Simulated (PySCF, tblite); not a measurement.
**C₄H₄BBrF₂: geometry, infrared bands and NMR shifts**

Aim: predict the infrared bands and NMR shifts of C₄H₄BBrF₂ (`FB(F)CC1=C(Br)C1`).

Computed with tblite 0.8.0 and PySCF 2.14.0, with density-fitted response routines of our own, on a single molecule in the gas phase. Atoms are numbered from 0 throughout.

### 1 The molecule as given

12 atoms, charge 0, multiplicity 1; geometry from: force field or distance geometry start.

Bonds of the start (Å): F0–B1 1.47, B1–F2 1.45, B1–C3 1.59, C3–C4 1.49, C4–C5 1.34, C5–Br6 1.92, C5–C7 1.49, C7–C4 1.50, C3–H8 1.10, C3–H9 1.09, C7–H10 1.11, C7–H11 1.09.

### 2 Geometry optimisation with GFN2-xTB

What the job is given:

```
{"job": {"kind": "relax", "xc": "GFN2-xTB", "basis": "xTB"}, "charge": 0, "multiplicity": 1}
F     -2.195400    -1.349400     1.271300
B     -2.018200    -0.365200     0.198200
F     -2.489100     0.971900     0.515100
C     -0.794300    -0.508800    -0.806000
C      0.459500     0.045500    -0.209800
C      1.713000    -0.272200     0.138200
Br     3.135000    -1.557500     0.305300
C      1.310600     1.142400     0.357300
H     -1.051600     0.112800    -1.679800
H     -0.731500    -1.561700    -1.088100
H      1.524100     1.905300    -0.418100
H      1.139100     1.436200     1.390200
```

Command:

```sh
$ OMP_NUM_THREADS=1 python probes_run.py task.json out
```

This one command runs all jobs of the session in turn.

Log:

```text
step      E/eV     max force
  0    -689.73179    4.163
  1    -690.39706    2.477
  2    -690.54265    4.222
  3    -690.76719    1.008
  4    -690.81135    0.573
  5    -690.84541    0.271
  6    -690.84947    0.231
  7    -690.85477    0.183
  8    -690.85748    0.187
  9    -690.86230    0.179
 10    -690.86527    0.189
 11    -690.86761    0.140
 12    -690.86926    0.110
 13    -690.87048    0.074
 14    -690.87122    0.068
 15    -690.87171    0.053
 16    -690.87214    0.058
 17    -690.87251    0.055
 18    -690.87274    0.038
 19    -690.87287    0.031
 20    -690.87299    0.028
 21    -690.87312    0.028
 22    -690.87323    0.030
 23    -690.87331    0.028
 24    -690.87341    0.031
 25    -690.87353    0.036
 26    -690.87367    0.031
 27    -690.87376    0.025
 28    -690.87381    0.024
 29    -690.87385    0.021
 30    -690.87390    0.023
 31    -690.87397    0.029
 32    -690.87404    0.028
 33    -690.87411    0.025
 34    -690.87420    0.030
 35    -690.87430    0.031
 36    -690.87440    0.035
 37    -690.87448    0.032
 38    -690.87455    0.028
 39    -690.87463    0.040
 40    -690.87471    0.040
 41    -690.87480    0.030
 42    -690.87490    0.032
 43    -690.87504    0.042
 44    -690.87525    0.051
 45    -690.87556    0.063
 46    -690.87599    0.080
 47    -690.87651    0.077
 48    -690.87712    0.074
 49    -690.87772    0.093
 50    -690.87822    0.078
 51    -690.87863    0.051
 52    -690.87898    0.051
 53    -690.87930    0.064
 54    -690.87937    0.084
 55    -690.87975    0.062
 56    -690.87993    0.046
 57    -690.88043    0.051
 58    -690.88068    0.056
 59    -690.88106    0.038
 60    -690.88117    0.038
 61    -690.88125    0.027
 62    -690.88131    0.021
 63    -690.88135    0.012
 64    -690.88136    0.013
 65    -690.88138    0.010
 66    -690.88139    0.009
```

Step by step: (not every step is listed)

```csv
step,energy from step 0 (eV),largest force (eV/Å)
0,0.0000,4.1635
1,-0.6653,2.4767
2,-0.8109,4.2224
3,-1.0354,1.0079
4,-1.0796,0.5734
5,-1.1136,0.2711
6,-1.1177,0.2308
7,-1.1230,0.1827
8,-1.1257,0.1866
13,-1.1387,0.0740
18,-1.1409,0.0378
23,-1.1415,0.0281
28,-1.1420,0.0237
33,-1.1423,0.0252
38,-1.1428,0.0280
43,-1.1432,0.0417
48,-1.1453,0.0737
53,-1.1475,0.0637
58,-1.1489,0.0562
61,-1.1495,0.0271
62,-1.1495,0.0212
63,-1.1496,0.0121
64,-1.1496,0.0127
65,-1.1496,0.0102
66,-1.1496,0.0088
```

Close pairs (by a distance rule), those that changed most:

```csv
bond,before (Å),after (Å),change (Å)
F0–B1,1.467,1.313,-0.154
B1–F2,1.453,1.314,-0.139
C5–Br6,1.924,1.848,-0.076
C4–C5,1.339,1.301,-0.038
C7–H10,1.109,1.085,-0.024
C3–C4,1.495,1.475,-0.020
C4–C7,1.500,1.517,+0.017
C5–C7,1.487,1.499,+0.012
```

The next job starts from the end point, and lists it.

### 3 Harmonic vibrations with GFN2-xTB

What the job is given:

```
{"job": {"kind": "ir", "xc": "GFN2-xTB", "basis": "xTB"}, "charge": 0, "multiplicity": 1}
F     -2.213223    -1.514958     1.029363
B     -1.891752    -0.419355     0.381116
F     -2.474725     0.668894     0.829953
C     -0.835446    -0.402858    -0.808885
C      0.478029    -0.024502    -0.254405
C      1.652651    -0.311201     0.226513
Br     2.945696    -1.551398     0.681235
C      1.327872     1.151957     0.186295
H     -1.115394     0.331541    -1.566644
H     -0.754395    -1.386285    -1.274132
H      1.788751     1.784705    -0.564752
H      1.093135     1.672775     1.108318
```

Log:

```text
mode    cm-1     km/mol
  1       7.6      0.10
  2      21.4      0.85
  3      75.4      0.70
  4     142.8      1.31
  5     217.3      0.07
  6     284.1      1.37
  7     332.6      0.72
  8     341.2      0.27
  9     421.4     24.93
 10     443.6     14.52
 11     558.2     77.98
 12     725.5     19.07
 13     769.6      6.94
 14     851.5      5.81
 15     966.4      0.58
 16    1035.2      2.70
 17    1044.3      8.32
 18    1086.0     68.17
 19    1116.5     78.46
 20    1205.9     37.74
 21    1211.7     28.66
 22    1254.3    465.12
 23    1309.3    391.90
 24    1427.9      9.47
 25    1484.9      1.28
 26    1906.1      2.09
 27    2980.4      5.54
 28    2994.1      9.43
 29    3010.8     29.69
 30    3023.2     29.23
```

Which atoms move in the most intense modes:

```csv
cm⁻¹,km/mol,atoms
558,78.0,"B1 59 %, C4 12 %"
1086,68.2,"H8 34 %, C5 18 %, C7 11 %"
1116,78.5,"C5 27 %, H9 23 %, C4 15 %, C7 14 %"
1206,37.7,"H9 46 %, C3 15 %, H8 13 %"
1254,465.1,"B1 68 %, F2 12 %"
1309,391.9,"B1 71 %, F0 13 %, F2 11 %"
3011,29.7,"H10 54 %, H11 36 %"
3023,29.2,"H11 57 %, H10 39 %"
```

### 4 Nuclear shieldings: PBE0/pcSseg-1

Settings changed since step 3:

```diff
@@ -1,2 +1,2 @@
-{"job": {"kind": "ir", "xc": "GFN2-xTB", "basis": "xTB"}, "charge": 0, "multiplicity": 1}
+{"job": {"kind": "nmr", "xc": "PBE0", "basis": "pcSseg-1"}, "charge": 0, "multiplicity": 1}
 F     -2.213223    -1.514958     1.029363
```

With the program's defaults for keys left out, this is: GIAO PBE0/pcSseg-1 NMR shielding, non-relativistic, gas phase.

Log:

```text
coarse grid: 53720 points
cycle   1  E = -2952.4669420646  dE =  2.473e-02  |g| = 9.410e-01  |ddm| = 3.564e+00
cycle   2  E = -2952.4202881967  dE =  4.665e-02  |g| = 9.610e-01  |ddm| = 9.182e-01
cycle   3  E = -2952.5420699710  dE = -1.218e-01  |g| = 1.895e-01  |ddm| = 6.512e-01
cycle   4  E = -2952.5471774000  dE = -5.107e-03  |g| = 5.466e-02  |ddm| = 1.523e-01
cycle   5  E = -2952.5476531353  dE = -4.757e-04  |g| = 2.387e-02  |ddm| = 5.937e-02
cycle   6  E = -2952.5477800350  dE = -1.269e-04  |g| = 3.636e-03  |ddm| = 2.194e-02
cycle   7  E = -2952.5477830611  dE = -3.026e-06  |g| = 8.087e-04  |ddm| = 4.528e-03
final grid: 113816 points
cycle   8  E = -2952.5477956645  dE =  4.067e-08  |g| = 9.953e-04  |ddm| = 2.823e-03
cycle   9  E = -2952.5477953920  dE =  2.726e-07  |g| = 1.471e-03  |ddm| = 2.517e-03
cycle  10  E = -2952.5477959015  dE = -5.095e-07  |g| = 2.818e-04  |ddm| = 1.540e-03
cycle  11  E = -2952.5477959195  dE = -1.804e-08  |g| = 3.565e-05  |ddm| = 2.342e-04
cycle  12  E = -2952.5477959197  dE = -2.328e-10  |g| = 8.614e-06  |ddm| = 3.944e-05
converged SCF energy = -2952.5477959197

GIAO shielding tensors (ppm)
atom      isotropic    diamagn.    paramagn.     s11        s22        s33       span
  0 F      238.049     466.164    -228.114     67.474    291.197    355.478    288.004
  1 B       75.836     191.780    -115.945     59.303     80.394     87.810     28.507
  2 F      236.754     467.785    -231.031     60.485    287.420    362.356    301.870
  3 C      171.531     251.693     -80.162    152.491    178.037    184.065     31.574
  4 C       66.204     257.310    -191.106    -74.058    111.760    160.910    234.968
  5 C       60.076     253.350    -193.274    -79.641    117.908    141.960    221.601
  6 Br    2172.848    3123.129    -950.281   1518.988   2224.598   2774.957   1255.968
  7 C      165.862     247.823     -81.961    126.702    149.691    221.193     94.491
  8 H       29.300      28.963       0.338     25.492     26.944     35.465      9.973
  9 H       29.054      28.767       0.288     24.684     28.216     34.262      9.578
 10 H       30.177      30.298      -0.121     25.182     27.225     38.125     12.944
 11 H       30.200      30.474      -0.273     25.551     27.478     37.571     12.020
```

Run time: 35 s. Hardware: 1 thread of Arm Neoverse V1, shared host; peak memory 0.84 GiB.

The references, computed at this level on geometries of the same kind, shield at (ppm): ¹H TMS 31.72, ¹³C TMS 186.9, ¹⁹F CFCl3 170.9, ¹¹B BF3·OEt2 100.1, ⁷⁹Br HBr 2622. Their shielding less the atom's gives the shift. The references are single molecules in the gas phase, so shifts against H2O, NH3, PH3, H3PO4 or CFCl3 are not on the usual liquid scales and can be off by tens of ppm. Atoms listed in one row are averaged.

```csv
atoms,environment,σ (ppm),δ (ppm),δ scaled to CDCl3
C5,fully substituted alkene carbon,60.1,126.8,107.0
C4,fully substituted alkene carbon,66.2,120.7,115.9
C7,three-membered-ring carbon,165.9,21.1,18.6
C3,allylic sp3 CH2 bonded to B,171.5,15.4,13.1
"H8, H9",hydrogen on an allylic sp3 CH2 bonded to B,29.18,2.54,2.50
"H10, H11",hydrogen on a three-membered-ring carbon,30.19,1.53,1.55
"F0, F2",fluorine bonded to B,237.4,-66.5,–
B1,"boron bonded to C, 2 F",75.8,24.2,–
Br6,bromine bonded to C,2173,449,–
```

The scaled column applies a straight-line fit of computed shieldings to shifts measured in CDCl3, with any fitted terms for Cl, Br or S neighbours, and one for carbons that bear F (root-mean-square error 0.16 ppm for H, 1.9 ppm for C).

The run also stored atomic charges by several schemes (e):

```csv
atoms,Mulliken,IAO,Hirshfeld,ESP fit
"F0, F2",-0.28,-0.31,-0.14,-0.32
B1,0.77,0.76,0.33,0.88
C3,-0.33,-0.47,-0.13,-0.75
C4,-0.10,0.02,0.01,0.26
C5,-0.13,-0.13,-0.04,-0.17
Br6,-0.13,0.08,0.01,0.02
C7,-0.11,-0.26,-0.09,-0.23
```

Mayer bond orders: F0–B1 1.14, B1–F2 1.14, B1–C3 0.93, C3–C4 1.08, C4–C5 1.58, C5–Br6 1.08, C5–C7 0.92, C7–C4 0.86.

Ring of atoms C4, C5, C7: NICS(0) -29.6, NICS(1) -6.5, NICS(1)zz -12.3 ppm (means of both faces).

In rings of three or four atoms NICS is ruled by the nearby σ bonds, so it says little on aromaticity.

The fields below are evaluated on a grid from the run's orbitals.

Frontier orbitals at PBE0/pcSseg-1, with the share of their density that lies nearest to each atom:

```csv
orbital,energy (eV),lies on
HOMO,-7.00,"C4, C5 about 25 % each; Br6 24 %; H10, H11 about 7 % each"
LUMO,-0.65,"B1 29 %; C4, C5 about 20 % each"
```

ELF in a plane through or near 4 of the atoms.

Ten even steps from ' ' (0.00) to '@' (0.99):
```
                                                        
                                                        
                                                        
                                                        
                  ..::..              ..                
              ..**%%@@**::        ::======--..          
              ==@@@@@@@@**      ..++%%%%%%##==..        
            ..==@@@@@@%%++      ..++%%--==%%**::        
            ..--##%%%%++..        ==%%##%%##--..        
            ..--++++--..::--::  ........::..            
              ::****++++**++--  ....::==**++--..        
    ..--====::--++****####++::    ::**%%==%%##--..      
  ..--**##%%********++====::..    ..**%%%%%%##--..      
  ::++##%%%%::::--**--..          ..++######==..        
  ..==##%%++++++::**##::            ..::::::            
    ::++****::::**%%%%==..                              
      ..::==**##%%%%##==..                              
          ..--==++++==..                                
                ..                                      
                                                        
```
The map spans 10.3 Å across and 9.5 Å up, centred on the molecule. Atoms in the plane (x, y in Å): F0 (2.5, -0.9), F2 (2.2, 1.2), Br6 (-2.5, -2.2), H11 (-1.5, 1.4).

log10 of the density (e/Å³) in the same plane.

Ten even steps from ' ' (-4.0) to '@' (2.3):
```
                                                        
                                                        
                                                        
                ..........                              
          ....::::----::::....  ..::--------::..        
          ..::--========--::::::::====++====--::..      
        ..::--==++****++==--::----++**####**==--::      
      ....::====++****++==------==++##@@%%**++--::      
      ..::--====++****++====----==++**####**++--::      
      ..::--====++++++++++========++****++++==--::..    
    ..::::--====++++++++++========++********++----..    
  ..::--====++++++++++++++====--==++**######++==--..    
..::--====++++****++++++====------==****####++==--..    
..::--==++**####****++====----::--==++++**++==--::..    
..----==++**%%@@##**++==--::::....::----==----::..      
..::--==++****##****++==--::..    ....::::::..          
  ::::--====++++++++==--::..                            
  ....::----========--::::                              
      ....::::::::::::..                                
          ..............                                
```
The map spans 10.3 Å across and 9.5 Å up, centred on the molecule. Atoms in the plane (x, y in Å): F0 (2.5, -0.9), F2 (2.2, 1.2), Br6 (-2.5, -2.2), H11 (-1.5, 1.4).

On the surface of density 0.002 e/bohr³ the electrostatic potential runs from -0.61 V near F0 to 1.93 V near B1.

### 5 What came out

| quantity | value |
| --- | --- |
| strongest single infrared mode (GFN2-xTB) | 1254 cm⁻¹, 465 km/mol |
| zero-point energy (GFN2-xTB) | 46.1 kcal/mol |
| ¹³C shifts against TMS (PBE0/pcSseg-1) | 126.8, 120.7, 21.1, 15.4 ppm |
| ¹H shifts against TMS (PBE0/pcSseg-1, means over atoms taken as alike) | 2.54, 1.53 ppm |
| ¹⁹F shifts against CFCl3 (PBE0/pcSseg-1, means over atoms taken as alike) | -66.5 ppm |
| ¹¹B shifts against BF3·OEt2 (PBE0/pcSseg-1) | 24.2 ppm |
| ⁷⁹Br shifts against HBr (PBE0/pcSseg-1) | 449 ppm |
| surface potential, least and greatest | -0.61 V and 1.93 V |

What this shows: The optimisation took 66 steps and gained 1.150 eV; among the close pairs (by a distance rule), F0–B1 changed most, from 1.467 to 1.313 Å. No mode is imaginary among the 30: a minimum at this level. The strongest single mode, at 1254 cm⁻¹, moves mainly B1. GFN2-xTB is a fitted tight-binding method: band positions and strengths are rough. Its intensities can rank the bands wrongly. C5 stands next to heavy halogen, whose spin-orbit shielding this run leaves out, so the computed shift lies too far downfield, most of all for carbon beside Br or I. H8, H9 (mean) (hydrogen on an allylic sp3 CH2 bonded to B) lies farthest downfield among hydrogen, at 2.54 ppm; allylic position. At PBE0/pcSseg-1: The widest tensor belongs to Br6: span 1256 ppm, with a paramagnetic part of -950 ppm. By nearest atom (PBE0/pcSseg-1), the HOMO sits on C4, C5 about 25 % each; Br6 24 % and the LUMO on B1 29 %; C4, C5 about 20 % each. Spin-orbit coupling is left out, which matters for shieldings and couplings at and beside the heavy atoms.
